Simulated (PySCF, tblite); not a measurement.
**C₃H₉AlF₃N: geometry, infrared bands and NMR shifts**

What infrared bands and NMR shifts should C₃H₉AlF₃N (`C[N@H+]([AlH3-])CC(F)(F)F`) show?

The runs use tblite 0.8.0 and PySCF 2.14.0, with density-fitted response routines of our own; the level of theory stands in each step. All values are computed, except where a source is named. Atoms count from 0, in the outputs and in this text.

## (1) Starting geometry

17 atoms, charge 0, multiplicity 1; geometry from: force field or distance geometry start.

Bonds of the start (Å): C0–N1 1.48, N1–Al2 1.92, N1–C3 1.48, C3–C4 1.55, C4–F5 1.39, C4–F6 1.37, C4–F7 1.39, C0–H8 1.12, C0–H9 1.11, C0–H10 1.10, N1–H11 1.06, Al2–H12 1.60, Al2–H13 1.60, Al2–H14 1.60, C3–H15 1.10, C3–H16 1.11.

## (2) Optimising the geometry with GFN2-xTB

Job settings and geometry (Å):

```
{"job": {"kind": "relax", "xc": "GFN2-xTB", "basis": "xTB"}, "charge": 0, "multiplicity": 1}
C     -0.427600    -1.474500     0.169900
N     -0.315800    -0.021700     0.406900
Al    -2.023900     0.821700     0.160500
C      0.696200     0.617400    -0.470900
C      2.139300     0.150000    -0.176700
F      2.357500    -1.108400    -0.713300
F      2.399200     0.138400     1.171300
F      3.025300     1.037200    -0.784400
H     -1.277300    -1.902100     0.754400
H     -0.605900    -1.685000    -0.904500
H      0.469300    -2.009100     0.514500
H     -0.054400     0.121000     1.420500
H     -1.910800     2.388400     0.474200
H     -3.098900     0.173600     1.145000
H     -2.508500     0.623100    -1.351600
H      0.453800     0.425900    -1.521800
H      0.675600     1.716100    -0.304000
```

The run is started by

```
OMP_NUM_THREADS=1 python probes_run.py task.json out
```

One launch serves the whole session: the jobs run in the order shown.

**Question.** This job is followed by: GFN2-xTB harmonic vibrations, gas phase; GIAO PBE0/pcSseg-1 NMR shielding, non-relativistic, gas phase. Predict these results of the whole session: strongest single infrared mode (GFN2-xTB); zero-point energy (GFN2-xTB); ¹³C shifts against TMS (PBE0/pcSseg-1); ¹H shifts against TMS (PBE0/pcSseg-1, means over atoms taken as alike); ¹⁵N shifts against NH3 (PBE0/pcSseg-1); ²⁷Al shifts against AlH4- (PBE0/pcSseg-1); ¹⁹F shifts against CFCl3 (PBE0/pcSseg-1, means over atoms taken as alike).

**Answer**, as computed:

```
                                                                 quantity                             value
                                strongest single infrared mode (GFN2-xTB)              755 cm⁻¹, 529 km/mol
                                             zero-point energy (GFN2-xTB)                     72.0 kcal/mol
                                   ¹³C shifts against TMS (PBE0/pcSseg-1)             133.7, 54.6, 37.1 ppm
   ¹H shifts against TMS (PBE0/pcSseg-1, means over atoms taken as alike)  4.07, 4.02, 3.14, 2.87, 2.30 ppm
                                   ¹⁵N shifts against NH3 (PBE0/pcSseg-1)                          42.5 ppm
                                ²⁷Al shifts against AlH4- (PBE0/pcSseg-1)                          82.2 ppm
¹⁹F shifts against CFCl3 (PBE0/pcSseg-1, means over atoms taken as alike)                         -84.3 ppm
```

Over 92 steps the energy fell by 0.703 eV; of the close pairs, N1–Al2 changed most, 1.921 to 2.060 Å. No mode is imaginary among the 45: a minimum at this level. The strongest single mode, at 755 cm⁻¹, has its largest shares on H12, H14 and H13 (the list is cut at 3 atoms). GFN2-xTB is a fitted tight-binding method: band positions and strengths are rough. Its intensities can rank the bands wrongly. At PBE0/pcSseg-1: The largest span, 170 ppm, is at F5, F6, F7, where the paramagnetic term is -218 ppm.

Wall times with 17 atoms in the input: PBE0/pcSseg-1 NMR shielding in PySCF, 51 s, on one thread of Arm Neoverse N1. The hosts were shared, so the times are rough.
